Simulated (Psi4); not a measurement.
# HF/def2-TZVPD (core potential, ints tolerance 1e-06, sweep point 3) run of RbF (SMILES [F][Rb])

Aim: the vertical singlet–triplet gap of RbF at HF/def2-TZVPD (core potential, ints tolerance 1e-06, sweep point 3), from 2 runs. 

Program for the calculation: Psi4 1.11.

4 further runs of the same task are left out: 4 set aside as unsound or not needed.

### 1 Starting point

RbF has 2 atoms, charge 0, and is taken as a singlet. SMILES: `[F][Rb]`. The shape is that of a PBE0-D4/def2-TZVP optimisation.

Bond lengths: F1–Rb2 2.340 Å.

### 2 The energy at HF/def2-TZVPD (core potential, ints tolerance 1e-06, sweep point 3)

File input.dat:

```
memory 1600 mb

molecule {
  0 1
  F      0.000000     0.000000    -0.070970
  Rb     0.000000     0.000000     2.268560
  units angstrom
  symmetry c1
}

set {
  reference      rhf
  puream         true
  scf_type       direct
  ints_tolerance 1e-06
  maxiter        60
}

energy("hf/def2-TZVPD")
```

Command:

```
psi4 -n 1 input.dat output.dat
```

output.dat:

```text
[...]
    !!!  WARNING: ECP capability is in beta. Please check occupations closely.  !!!
[...]
  Running in c1 symmetry.
[...]
  Nuclear repulsion =   18.321352606835564
[...]
  Multiplicity = 1
[...]
  Nalpha       = 9
  Nbeta        = 9
[...]
    Number of basis functions: 73
[...]
   @DF-RHF iter   1:  -123.21099849219610   -1.06196e+00   7.30488e-03 DIIS/ADIIS
[...]
   @RHF iter  10:  -123.32236104685420   -2.75357e-09   4.21632e-07 DIIS
[...]
    Orbital Energies [Eh]
    ---------------------
    Doubly Occupied:
       1A    -26.043859     2A     -1.550573     3A     -1.305665
       4A     -0.787786     5A     -0.787786     6A     -0.776641
       7A     -0.407433     8A     -0.405469     9A     -0.405469
[...]
  @RHF Final Energy:  -123.32236104685420
   => Energetics <=
    Nuclear Repulsion Energy =             18.3213526068355641
    One-Electron Energy =                -218.3461263717792633
    Two-Electron Energy =                  76.7024127180894908
    Total Energy =                       -123.3223610468541978
[...]
 Multipole Moments:
 ------------------------------------------------------------------------------------
     Multipole            Electronic (a.u.)      Nuclear  (a.u.)        Total (a.u.)
 ------------------------------------------------------------------------------------
 L = 1.  Multiply by 2.5417464519 to convert [e a0] to [Debye]
 Dipole X            :          0.0000000            0.0000000            0.0000000
 Dipole Y            :         -0.0000000            0.0000000           -0.0000000
 Dipole Z            :         28.9441812          -25.2397745            3.7044067
 Magnitude           :                                                    3.7044067
[...]
```

Wall time 4.5 s (1 thread of Intel Xeon at 2.70GHz, shared host); peak memory 0.2 GiB.

### 3 The triplet, same level

File calc.in:

```
memory 1600 mb

molecule {
  0 3
  F      0.000000     0.000000    -0.070970
  Rb     0.000000     0.000000     2.268560
  units angstrom
  symmetry c1
}

set basis def2-TZVPD
set reference uhf
set puream true
set scf_type direct
set ints_tolerance 1e-06
set maxiter 100

energy_value, wavefunction = energy("hf", return_wfn=True)
```

Command:

```
psi4 calc.in calc.out -n 1
```

calc.out:

```text
[...]
    !!!  WARNING: ECP capability is in beta. Please check occupations closely.  !!!
[...]
  Running in c1 symmetry.
[...]
  Nuclear repulsion =   18.321352606835564
[...]
  Multiplicity = 3
[...]
  Nalpha       = 10
  Nbeta        = 8
[...]
    Number of basis functions: 73
[...]
   @DF-UHF iter   1:  -123.13009371947504   -9.81058e-01   3.23644e-03 DIIS/ADIIS
[...]
   @UHF iter  11:  -123.18801725140457   -4.46092e-08   6.63782e-07 DIIS
[...]
   @S^2 Observed:                2.004446684E+00
[...]
    Orbital Energies [Eh]
    ---------------------
    Alpha Occupied:
       1A    -26.472249     2A     -1.747777     3A     -1.587224
       4A     -0.947021     5A     -0.823966     6A     -0.823966
       7A     -0.792276     8A     -0.792276     9A     -0.791994
      10A     -0.133737
    Alpha Virtual:
      11A      0.014238    12A      0.014238    13A      0.018132
      14A      0.035262    15A      0.036516    16A      0.036516
      17A      0.036693    18A      0.036693    19A      0.059851
      20A      0.109997    21A      0.109997    22A      0.110382
      23A      0.120483    24A      0.120483    25A      0.129145
[...]
  @UHF Final Energy:  -123.18801725140457
   => Energetics <=
    Nuclear Repulsion Energy =             18.3213526068355641
    One-Electron Energy =                -214.6103625035604523
    Two-Electron Energy =                  73.1009926453203036
    Total Energy =                       -123.1880172514045739
  UHF NO Occupations:
  HONO-2 :    8  A 1.9986386
  HONO-1 :    9  A 1.0000000
[...]
 Multipole Moments:
 ------------------------------------------------------------------------------------
     Multipole            Electronic (a.u.)      Nuclear  (a.u.)        Total (a.u.)
 ------------------------------------------------------------------------------------
 L = 1.  Multiply by 2.5417464519 to convert [e a0] to [Debye]
 Dipole X            :          0.0000001            0.0000000            0.0000001
 Dipole Y            :         -0.0000000            0.0000000           -0.0000000
 Dipole Z            :         24.2254986          -25.2397745           -1.0142759
 Magnitude           :                                                    1.0142759
[...]
```

It took 3.6 s on 1 thread of Intel Xeon at 2.70GHz, shared host; peak memory 0.2 GiB.

### 4 Summary of results

At HF/def2-TZVPD (core potential, ints tolerance 1e-06, sweep point 3):

```
                                        quantity          value
                           singlet: total energy  -123.32236 Eh
                          singlet: dipole moment         9.42 D
                            singlet: HOMO energy      -11.03 eV
                            singlet: LUMO energy       -0.14 eV
                          singlet: HOMO–LUMO gap       10.89 eV
                           triplet: total energy  -123.18802 Eh
                          triplet: dipole moment         2.58 D
     triplet: HOMO energy (highest over α and β)       -3.64 eV
      triplet: LUMO energy (lowest over α and β)       -0.54 eV
                                   triplet: ⟨S²⟩          2.004
vertical energy of the triplet above the singlet       3.656 eV
```

At this shape the triplet lies 3.66 eV (353 kJ/mol) above the singlet.
